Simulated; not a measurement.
# CH10AlBOSi2: molecular dynamics

The plan is to follow the molecule's vibrations and see whether its bonds hold. The start is relaxed first. Runs: 108 steps of 1 fs under a Langevin thermostat at 2000 K; 142 steps of 0.5 fs under a Nosé-Hoover thermostat at 300 K. SMILES of the start: B[SiH2][CH]([AlH2])[SiH2]O.

Program: an electronic-structure code. Level of theory: UKS PBE0/STO-3G. These are calculated values, not measurements.

### 1 Starting point

Bond lengths (14 of 15 bonds, heavy atoms first): B1–Si2 1.955 Å, Si2–C3 1.893 Å, C3–Al4 2.029 Å, C3–Si5 1.862 Å, Si5–O6 1.720 Å, B1–H7 1.211 Å, B1–H8 1.122 Å, Si2–H9 1.498 Å, Si2–H10 1.479 Å, C3–H11 1.083 Å, Al4–H12 1.544 Å, Al4–H13 1.672 Å, Si5–H14 1.456 Å, Si5–H15 1.462 Å. Angles (14 of 25 angles, heavy atoms first): B1–Si2–C3 111.8°, Si2–C3–Al4 108.1°, Si2–C3–Si5 108.3°, Al4–C3–Si5 107.8°, C3–Si5–O6 110.4°, B1–Si2–H9 109.4°, B1–Si2–H10 109.1°, C3–Si2–H9 108.7°, C3–Si2–H10 110.4°, Si2–B1–H7 116.0°, Si2–B1–H8 122.0°, Si2–C3–H11 109.5°, Al4–C3–H11 113.9°, Si5–C3–H11 109.2°.

As a file:

```xyz
16

B     0.4064   -2.5590   -1.1930
Si    0.6133   -1.2067    0.2035
C    -0.4577    0.3188   -0.1292
Al    0.3147    1.2944   -1.7320
Si   -0.3317    1.4542    1.3418
O    -0.9667    0.6892    2.7457
H    -0.3454   -2.2758   -2.0986
H     0.9727   -3.5270   -1.1723
H     0.2180   -1.7912    1.5249
H     2.0388   -0.8249    0.2992
H    -1.4898    0.0147   -0.2563
H     1.5160    0.7244   -2.5175
H    -0.5293    2.6530   -2.2193
H     1.0408    1.8489    1.6242
H    -1.1222    2.6582    1.0917
H    -1.9008    0.5062    2.5314
```

### 2 Relaxing the start

input.yaml

```yaml
crystal:
  periodic: [false, false, false]
  atoms:
    - { symbol: B, position_ang: [0.4064, -2.559, -1.193] }
    - { symbol: Si, position_ang: [0.6133, -1.2067, 0.2035] }
    - { symbol: C, position_ang: [-0.4577, 0.3188, -0.1292] }
    - { symbol: Al, position_ang: [0.3147, 1.2944, -1.732] }
    - { symbol: Si, position_ang: [-0.3317, 1.4542, 1.3418] }
    - { symbol: O, position_ang: [-0.9667, 0.6892, 2.7457] }
    - { symbol: H, position_ang: [-0.3454, -2.2758, -2.0986] }
    - { symbol: H, position_ang: [0.9727, -3.527, -1.1723] }
    - { symbol: H, position_ang: [0.218, -1.7912, 1.5249] }
    - { symbol: H, position_ang: [2.0388, -0.8249, 0.2992] }
    - { symbol: H, position_ang: [-1.4898, 0.0147, -0.2563] }
    - { symbol: H, position_ang: [1.516, 0.7244, -2.5175] }
    - { symbol: H, position_ang: [-0.5293, 2.653, -2.2193] }
    - { symbol: H, position_ang: [1.0408, 1.8489, 1.6242] }
    - { symbol: H, position_ang: [-1.1222, 2.6582, 1.0917] }
    - { symbol: H, position_ang: [-1.9008, 0.5062, 2.5314] }
magnetization:
  spin_polarized: true
basis:
  gaussian: { orbitals: STO-3G }
hamiltonian:
  xc: pbe0
relax:
  f_tol: 0.02
  max_steps: 40
```

Started as:

```sh
dft run input.yaml --threads 1 --pin off --max-ram 2048MiB --backend cpu --events-out ev --progress --plain --runs-dir out
```

Output, cut to the lines that bear on the results:

```text
Warning: RAYON_NUM_THREADS=1 ignored (pool sized by the plan → 1); use --threads N
[...]
Functional definition: PBE0
[...]
707 factors; integrals over basis functions are off by at most 2.2e-5 eV
[...]
mean field -25948.66286242 eV, -953.5957715586 hartree, gradient 2.9e-5 eV, S^2 0.000000; 0 other end points of the search recorded, 0 dependent functions left out
[...]
reference -25948.66288370 eV, -953.5957723405 hartree; 35, 35 occupied and 17, 17 virtual orbitals, 707 factors
relax step   1: F+E_penalty+E_count = -25948.66286242 eV  Δ(F+E_penalty+E_count) = +0.000e0 eV  max|allowed force component| = 2.615e0 eV/Å  Δτ_max = 0.0000 Å  (25 SCF iters, accepted)
[...]
relax step   5: F+E_penalty+E_count = -25949.42285377 eV  Δ(F+E_penalty+E_count) = -4.511e-3 eV  max|allowed force component| = 1.484e-1 eV/Å  Δτ_max = 0.1321 Å  (26 SCF iters, accepted)
[...]
relax step   9: F+E_penalty+E_count = -25949.44043193 eV  Δ(F+E_penalty+E_count) = -5.826e-3 eV  max|allowed force component| = 1.371e-1 eV/Å  Δτ_max = 0.1463 Å  (26 SCF iters, accepted)
[...]
relax step  13: F+E_penalty+E_count = -25949.44770205 eV  Δ(F+E_penalty+E_count) = +7.548e-3 eV  max|allowed force component| = 6.205e-1 eV/Å  Δτ_max = 0.1951 Å  (25 SCF iters, rejected (line search))
[...]
relax step  17: F+E_penalty+E_count = -25949.46832770 eV  Δ(F+E_penalty+E_count) = +4.447e-4 eV  max|allowed force component| = 2.877e-1 eV/Å  Δτ_max = 0.1951 Å  (26 SCF iters, rejected (line search))
relax step  18: F+E_penalty+E_count = -25949.47090890 eV  Δ(F+E_penalty+E_count) = -2.136e-3 eV  max|allowed force component| = 1.123e-1 eV/Å  Δτ_max = 0.0976 Å  (25 SCF iters, accepted)
relax step  19: F+E_penalty+E_count = -25949.47176691 eV  Δ(F+E_penalty+E_count) = -8.580e-4 eV  max|allowed force component| = 1.268e-1 eV/Å  Δτ_max = 0.0966 Å  (23 SCF iters, accepted)
```

### 3 More of the same log: start relaxed

Output, continued, cut to the lines that bear on the results:

```text
relax step  20: F+E_penalty+E_count = -25949.47539393 eV  Δ(F+E_penalty+E_count) = -3.627e-3 eV  max|allowed force component| = 5.038e-2 eV/Å  Δτ_max = 0.1500 Å  (24 SCF iters, accepted)
[...]
relax step  23: F+E_penalty+E_count = -25949.47800431 eV  Δ(F+E_penalty+E_count) = -6.744e-4 eV  max|allowed force component| = 1.439e-1 eV/Å  Δτ_max = 0.0978 Å  (25 SCF iters, accepted)
[...]
relax step  26: F+E_penalty+E_count = -25949.47998777 eV  Δ(F+E_penalty+E_count) = -5.778e-4 eV  max|allowed force component| = 1.769e-2 eV/Å  Δτ_max = 0.0325 Å  (23 SCF iters, accepted)
[...]
relax step  29: F+E_penalty+E_count = -25949.48050635 eV  Δ(F+E_penalty+E_count) = -2.422e-4 eV  max|allowed force component| = 2.102e-2 eV/Å  Δτ_max = 0.0164 Å  (21 SCF iters, accepted)
[...]
Atom 6 at     0.661088    -1.780148    -2.438318 Å, force     0.001921    -0.000625     0.001332 eV/Å
Atom 7 at     0.436601    -3.492291    -1.443308 Å, force     0.002976    -0.004771     0.001303 eV/Å
Atom 8 at    -0.273553    -2.038062     1.305955 Å, force    -0.001126     0.000201    -0.001108 eV/Å
Atom 9 at     1.731425    -1.047444     0.662541 Å, force    -0.000036     0.000251     0.000468 eV/Å
Atom 10 at    -1.564437     0.165318    -0.123678 Å, force     0.000840     0.000875     0.000612 eV/Å
Atom 11 at     1.561164     1.426043    -1.870576 Å, force     0.001222    -0.000294    -0.000592 eV/Å
Atom 12 at    -0.844515     1.186824    -2.857109 Å, force    -0.000177    -0.001648    -0.001615 eV/Å
Atom 13 at     1.159865     1.948078     1.450420 Å, force    -0.000138    -0.000671     0.000013 eV/Å
Atom 14 at    -1.028030     2.740053     1.140964 Å, force     0.000968    -0.001013    -0.000309 eV/Å
Atom 15 at    -1.554674     0.634167     2.853990 Å, force     0.001549     0.000536    -0.000477 eV/Å
Dipole moment:    -0.257878    -0.005886    -0.213074 e Å
```

Run time: 3.9 min. Hardware: 1 thread of Arm Neoverse V1, shared host; peak memory 0.22 GiB.

Step by step, one in 2:

```
step  energy from step 1 (eV)  largest force component (eV/Å)
   1                   0.0000                          2.6153
   3                  -0.7310                          0.4874
   5                  -0.7600                          0.1484
   7                  -0.7665                          0.0413
   9                  -0.7776                          0.1371
  11                  -0.7837                          0.1636
 13x                  -0.7848                          0.6205
  15                  -0.8009                          0.0820
 17x                  -0.8055                          0.2877
  19                  -0.8089                          0.1268
 21x                  -0.8069                          0.2708
  23                  -0.8151                          0.1439
  25                  -0.8165                          0.1029
  27                  -0.8172                          0.0727
  29                  -0.8176                          0.0210
  31                  -0.8177                          0.0060
```

Step 1 is the start. 5 steps were tried and not accepted (marked x).

After: Bond lengths (14 of 15 bonds, heavy atoms first): B1–Si2 1.958 Å, Si2–C3 1.878 Å, C3–Al4 1.907 Å, C3–Si5 1.865 Å, Si5–O6 1.717 Å, B1–H7 1.177 Å, B1–H8 1.173 Å, Si2–H9 1.446 Å, Si2–H10 1.450 Å, C3–H11 1.095 Å, Al4–H12 1.499 Å, Al4–H13 1.499 Å, Si5–H14 1.444 Å, Si5–H15 1.454 Å. Angles (14 of 25 angles, heavy atoms first): B1–Si2–C3 111.4°, Si2–C3–Al4 107.7°, Si2–C3–Si5 112.0°, Al4–C3–Si5 113.2°, C3–Si5–O6 114.0°, B1–Si2–H9 111.8°, B1–Si2–H10 105.2°, C3–Si2–H9 111.8°, C3–Si2–H10 109.3°, Si2–B1–H7 120.4°, Si2–B1–H8 123.6°, Si2–C3–H11 107.3°, Al4–C3–H11 108.4°, Si5–C3–H11 108.0°.

### 4 Run 1

108 steps of 1 fs under a Langevin thermostat at 2000 K, from the relaxed start. H is given a mass of 2.014 u.

input.yaml

```yaml
crystal:
  periodic: [false, false, false]
  atoms:
    - { symbol: B, position_ang: [0.497068, -2.32168, -1.405945] }
    - { symbol: Si, position_ang: [0.362237, -1.283231, 0.248511] }
    - { symbol: C, position_ang: [-0.490946, 0.364201, -0.044558] }
    - { symbol: Al, position_ang: [0.120362, 1.042979, -1.718363] }
    - { symbol: Si, position_ang: [-0.225783, 1.549793, 1.370056] }
    - { symbol: O, position_ang: [-0.570773, 0.8828, 2.913619] }
    - { symbol: H, position_ang: [0.661088, -1.780148, -2.438318] }
    - { symbol: H, position_ang: [0.436601, -3.492291, -1.443308] }
    - { symbol: H, position_ang: [-0.273553, -2.038062, 1.305955] }
    - { symbol: H, position_ang: [1.731425, -1.047444, 0.662541] }
    - { symbol: H, position_ang: [-1.564437, 0.165318, -0.123678] }
    - { symbol: H, position_ang: [1.561164, 1.426043, -1.870576] }
    - { symbol: H, position_ang: [-0.844515, 1.186824, -2.857109] }
    - { symbol: H, position_ang: [1.159865, 1.948078, 1.45042] }
    - { symbol: H, position_ang: [-1.02803, 2.740053, 1.140964] }
    - { symbol: H, position_ang: [-1.554674, 0.634167, 2.85399] }
magnetization:
  spin_polarized: true
basis:
  gaussian: { orbitals: STO-3G }
hamiltonian:
  xc: pbe0
md:
  timestep: 1.0
  n_steps: 108
  ensemble: nvt_langevin
  temperature: 2000.0
  initial_velocities: maxwell_boltzmann
  seed: 11538
  friction: 0.01
  masses: [{ species: H, mass: 2.014 }]
```

Started as:

```sh
dft run input.yaml --threads 1 --pin off --max-ram 2048MiB --backend cpu --events-out ev --progress --plain --runs-dir out
```

Output, cut to the lines that bear on the results:

```text
Warning: RAYON_NUM_THREADS=1 ignored (pool sized by the plan → 1); use --threads N
[...]
[... 1 set-up line as earlier in the session ...]
[...]
710 factors; integrals over basis functions are off by at most 2.7e-5 eV
[...]
mean field -25949.48058380 eV, -953.6258222651 hartree, gradient 3.0e-5 eV, S^2 0.000000; 0 other end points of the search recorded, 0 dependent functions left out
[...]
reference -25949.48060465 eV, -953.6258230310 hartree; 35, 35 occupied and 17, 17 virtual orbitals, 710 factors
md step     0: t =     0.00 fs  T =  1875.0 K  F+E_penalty+E_count = -25949.48058380 eV  E_kin = 3.877800 eV  (25 SCF iters)
[...]
md step    13: t =    13.00 fs  T =  1312.9 K  F+E_penalty+E_count = -25946.63184989 eV  E_kin = 2.715204 eV  (27 SCF iters)
[...]
md step    26: t =    26.00 fs  T =  1210.7 K  F+E_penalty+E_count = -25946.57681681 eV  E_kin = 2.503971 eV  (28 SCF iters)
[...]
md step    39: t =    39.00 fs  T =  1408.3 K  F+E_penalty+E_count = -25946.53227123 eV  E_kin = 2.912519 eV  (29 SCF iters)
[...]
md step    50: t =    50.00 fs  T =  1787.7 K  F+E_penalty+E_count = -25946.96690503 eV  E_kin = 3.697190 eV  (28 SCF iters)
md step    51: t =    51.00 fs  T =  1559.8 K  F+E_penalty+E_count = -25946.69169538 eV  E_kin = 3.225951 eV  (25 SCF iters)
```

### 5 More of the same log: dynamics from the start

Output, continued, cut to the lines that bear on the results:

```text
md step    52: t =    52.00 fs  T =  1501.2 K  F+E_penalty+E_count = -25946.49739017 eV  E_kin = 3.104672 eV  (24 SCF iters)
[...]
md step    66: t =    66.00 fs  T =  2263.5 K  F+E_penalty+E_count = -25947.07445949 eV  E_kin = 4.681178 eV  (28 SCF iters)
[...]
md step    80: t =    80.00 fs  T =  1688.0 K  F+E_penalty+E_count = -25946.93765563 eV  E_kin = 3.491080 eV  (28 SCF iters)
[...]
md step    94: t =    94.00 fs  T =  1615.1 K  F+E_penalty+E_count = -25946.63128529 eV  E_kin = 3.340362 eV  (28 SCF iters)
[...]
md step   107: t =   107.00 fs  T =  1647.0 K  F+E_penalty+E_count = -25947.12386408 eV  E_kin = 3.406356 eV  (28 SCF iters)
[...]
md step   108: t =   108.00 fs  T =  1652.3 K  F+E_penalty+E_count = -25947.27050650 eV  E_kin = 3.417169 eV  (27 SCF iters)
Total energy: -25947.27052825 eV, -953.5446042214 hartree
[...]
Atom 6 at    -0.310470    -2.133461    -2.651423 Å, force    -0.039503    -0.051226    -1.060514 eV/Å
Atom 7 at    -0.507057    -3.284367    -0.971419 Å, force    -0.293527    -1.471125    -0.732252 eV/Å
Atom 8 at     0.861948    -1.895832     0.961076 Å, force     0.642670    -0.665583     1.803218 eV/Å
Atom 9 at     1.687232    -0.732408    -1.000361 Å, force     0.426875    -0.009021     1.259024 eV/Å
Atom 10 at    -1.349753     0.253784     0.476855 Å, force    -2.306644    -0.715217     1.244276 eV/Å
Atom 11 at    -0.594732     1.774114    -2.897868 Å, force     0.941728    -0.417478     0.208509 eV/Å
Atom 12 at    -2.511268     0.671111    -2.090136 Å, force    -0.633065    -0.955085     0.221596 eV/Å
Atom 13 at     1.531333     0.866040     1.946028 Å, force     0.385808     0.127041    -0.099656 eV/Å
Atom 14 at     0.715311     3.090264     1.151960 Å, force    -0.256279    -2.113014     0.216632 eV/Å
Atom 15 at    -0.633299     0.993319     3.542797 Å, force     0.204038     1.462529    -2.087025 eV/Å
Dipole moment:     0.295944    -0.343882     0.107212 e Å
```

Wall time 13 min (1 thread of Arm Neoverse V1, shared host); peak memory 0.21 GiB.

### 6 Frames and traces

The trajectory, every 6 steps (energies from step 0):

```
time (fs)  T (K)  potential energy change (meV/atom)
      0.0   1875                                 0.0
      6.0   1469                               131.4
     12.0   1296                               174.4
     18.0   1661                               121.8
     24.0   1348                               173.4
     30.0   1374                               164.6
     36.0   1506                               175.4
     42.0   1389                               178.0
     48.0   1782                               165.1
     54.0   1888                               128.0
     60.0   1422                               216.3
     66.0   2263                               150.4
     72.0   1675                               220.9
     78.0   1559                               201.1
     84.0   2356                                99.7
     90.0   1624                               158.8
     96.0   1180                               218.8
    102.0   1563                               167.2
    108.0   1652                               138.1
```

time (fs), T (K) and a bar:
```
      0.0       1875 ###################
      5.0       1586 ###########
      9.0       1216 
     14.0       1271 ##
     19.0       1836 ##################
     23.0       1515 #########
     28.0       1336 ###
     33.0       1223 
     38.0       1533 #########
     42.0       1389 #####
     47.0       1715 ##############
     52.0       1501 ########
     56.0       2000 ######################
     61.0       1573 ##########
     66.0       2263 ##############################
     70.0       1608 ###########
     75.0       1654 #############
     80.0       1688 ##############
     85.0       2211 ############################
     89.0       1582 ##########
     94.0       1615 ###########
     99.0       1796 #################
    103.0       1446 #######
    108.0       1652 ############
```

### 7 Positions and forces

Extended XYZ, with forces in eV/Å:

```xyz
16
time_fs=18.0 T=1661 dE=1.9481
B     0.314   -2.243   -1.498   -1.441    0.931    0.813
Si    0.323   -1.222    0.159    0.356   -0.996    0.391
C    -0.543    0.408    0.066   -0.461    1.083    0.976
Al   -0.089    0.904   -1.653    2.815    0.705    0.851
Si    0.000    1.650    1.443    0.152   -4.562   -0.486
O    -0.632    0.772    2.932   -0.124    2.137   -1.747
H     0.611   -1.470   -2.255    0.996    1.245   -1.646
H    -0.091   -3.150   -2.061   -0.148   -1.473    0.409
H    -0.139   -1.715    1.396    0.041   -1.099    0.774
H     1.756   -1.074    0.163    0.293    0.330    0.495
H    -1.594    0.248    0.305   -0.222   -0.309   -0.453
H     1.403    1.202   -1.717   -0.424    0.013    0.004
H    -0.705    1.008   -2.912   -1.773    0.059   -1.998
H     1.456    1.721    1.262   -0.559    0.261    0.946
H    -0.598    2.784    0.902   -0.762    1.877    0.449
H    -1.661    0.931    2.772    1.260   -0.202    0.222
16
time_fs=36.0 T=1506 dE=2.8061
B     0.066   -1.998   -1.690    0.699   -1.557    3.157
Si    0.374   -1.241    0.174   -0.431    3.048   -3.440
C    -0.749    0.430    0.122    3.060   -0.663   -1.536
Al   -0.273    0.834   -1.703    2.336    1.005    2.649
Si    0.146    1.614    1.362   -3.379   -3.684    3.209
O    -0.641    0.825    2.814   -1.039    0.705   -1.032
H     0.865   -1.539   -2.405   -0.599    0.096   -1.061
H    -0.483   -3.063   -1.789    0.138    1.094   -0.797
H     0.425   -2.019    1.328   -0.318   -0.943    1.172
H     1.719   -0.695   -0.103   -0.501   -0.428    0.702
H    -1.780    0.135    0.306   -0.209    0.474    0.679
H     1.158    1.462   -1.574   -1.255   -0.408   -0.786
H    -1.065    0.612   -2.872   -0.993   -0.319   -1.505
H     1.493    1.638    1.795    1.213   -0.830   -0.777
H    -0.157    2.902    1.743   -1.029    2.538   -1.000
H    -1.682    0.942    2.575    2.307   -0.127    0.364
16
time_fs=54.0 T=1888 dE=2.0478
B     0.010   -2.058   -1.543   -2.342   -2.508   -0.708
Si    0.339   -1.177    0.084    2.392    1.293   -1.087
C    -0.545    0.404    0.083    0.469    1.658    1.608
Al   -0.461    0.812   -1.700    0.814    2.776   -1.522
Si    0.185    1.533    1.413    0.682   -0.548   -4.123
O    -0.567    0.897    2.739    1.728   -0.062    2.762
H     0.340   -1.847   -2.589    1.458    1.327   -1.610
H    -0.750   -2.961   -1.743    0.280    0.305    1.071
H     0.341   -1.971    1.177   -0.491   -1.758    2.417
H     1.720   -0.696    0.018   -0.223   -0.461   -0.099
H    -1.528    0.362    0.462   -2.004   -0.940   -0.310
H     0.379    1.990   -2.276   -0.293   -1.073    0.552
H    -1.431    0.262   -2.630   -0.804   -0.856   -0.676
H     1.514    1.151    1.266    1.773    0.401    0.899
H    -0.040    2.869    0.906   -0.075    0.432    0.807
H    -1.449    1.052    2.375   -3.363    0.014    0.020
16
time_fs=72.0 T=1675 dE=3.5351
B    -0.219   -2.217   -1.625    0.587    1.674   -0.151
Si    0.472   -1.095   -0.040   -1.284   -1.306   -2.523
C    -0.634    0.482    0.066    2.193   -0.044   -2.648
Al   -0.761    0.888   -1.800    2.947    2.872   -0.307
Si    0.349    1.492    1.284   -5.134   -0.597    3.626
O    -0.524    1.111    2.938   -2.324   -0.119   -3.412
H     0.115   -1.587   -2.660   -0.714   -2.208    1.024
H    -0.930   -3.240   -1.508    1.243    1.773   -0.607
H    -0.156   -1.651    1.035   -0.060   -1.644    2.407
H     1.929   -1.123    0.071   -0.443    0.511   -0.012
H    -1.610   -0.051    0.166    0.781    1.097    1.438
H     0.075    1.868   -2.847   -1.398   -1.510    1.932
H    -1.593   -0.158   -2.214   -2.058   -1.770   -1.482
H     1.652    1.251    1.672    1.901   -1.090   -0.023
H     0.469    2.838    0.843   -0.465    0.886   -0.050
H    -1.583    0.781    2.619    4.227    1.475    0.790
16
time_fs=90.0 T=1624 dE=2.5402
B    -0.200   -2.190   -1.541   -0.328   -1.040   -5.412
Si    0.493   -1.122   -0.163    2.186    1.226   -0.560
C    -0.324    0.515   -0.096   -3.375    1.090    1.592
Al   -1.038    0.893   -1.881    4.196    2.008    0.161
Si    0.316    1.500    1.414    2.013    1.607   -3.196
O    -0.533    1.533    2.821   -0.525    1.664    0.978
H    -0.235   -2.118   -2.862    0.391    0.580    3.417
H    -0.690   -3.196   -1.290   -0.512   -0.755    0.638
H     0.393   -1.855    0.991   -0.628   -0.982    2.068
H     1.919   -0.892   -0.165    0.160   -0.159   -0.707
H    -1.196    0.222    0.534   -0.786   -0.357   -1.098
H     0.027    1.835   -2.725   -2.116   -1.368    1.038
H    -2.089    0.067   -2.466   -0.947   -0.370   -0.241
H     1.488    0.678    1.530    1.003    0.624    0.934
H     0.427    2.977    1.317    0.644   -0.923   -0.557
H    -0.889    0.638    2.865   -1.374   -2.845    0.945
16
time_fs=108.0 T=1652 dE=2.2101
B    -0.145   -2.362   -1.547   -0.362    1.517    3.011
Si    0.561   -1.121   -0.137   -1.139    2.432   -4.659
C    -0.476    0.584    0.013    3.509   -0.946    0.005
Al   -1.074    0.845   -1.812    0.027    1.963    0.537
Si    0.392    1.612    1.468   -2.083    1.190    0.059
O    -0.764    1.796    2.841    0.977   -1.347    0.074
H    -0.310   -2.134   -2.651   -0.040   -0.051   -1.060
H    -0.507   -3.284   -0.971   -0.293   -1.471   -0.732
H     0.862   -1.896    0.961    0.643   -0.666    1.803
H     1.687   -0.732   -1.000    0.427   -0.009    1.259
H    -1.350    0.254    0.477   -2.307   -0.715    1.244
H    -0.595    1.774   -2.898    0.942   -0.417    0.208
H    -2.511    0.671   -2.090   -0.633   -0.955    0.222
H     1.531    0.866    1.946    0.386    0.127   -0.100
H     0.715    3.090    1.152   -0.256   -2.113    0.217
H    -0.633    0.993    3.543    0.204    1.462   -2.087
```

On run 1: Against a set 2000 K the second half averages 1722 K with a spread of 269 K; 171 meV/atom has gone into potential energy, and a thermostat that acts over some 100 fs has not made it up in 108 fs. The bonds all hold.

[end of part 1 of 2]
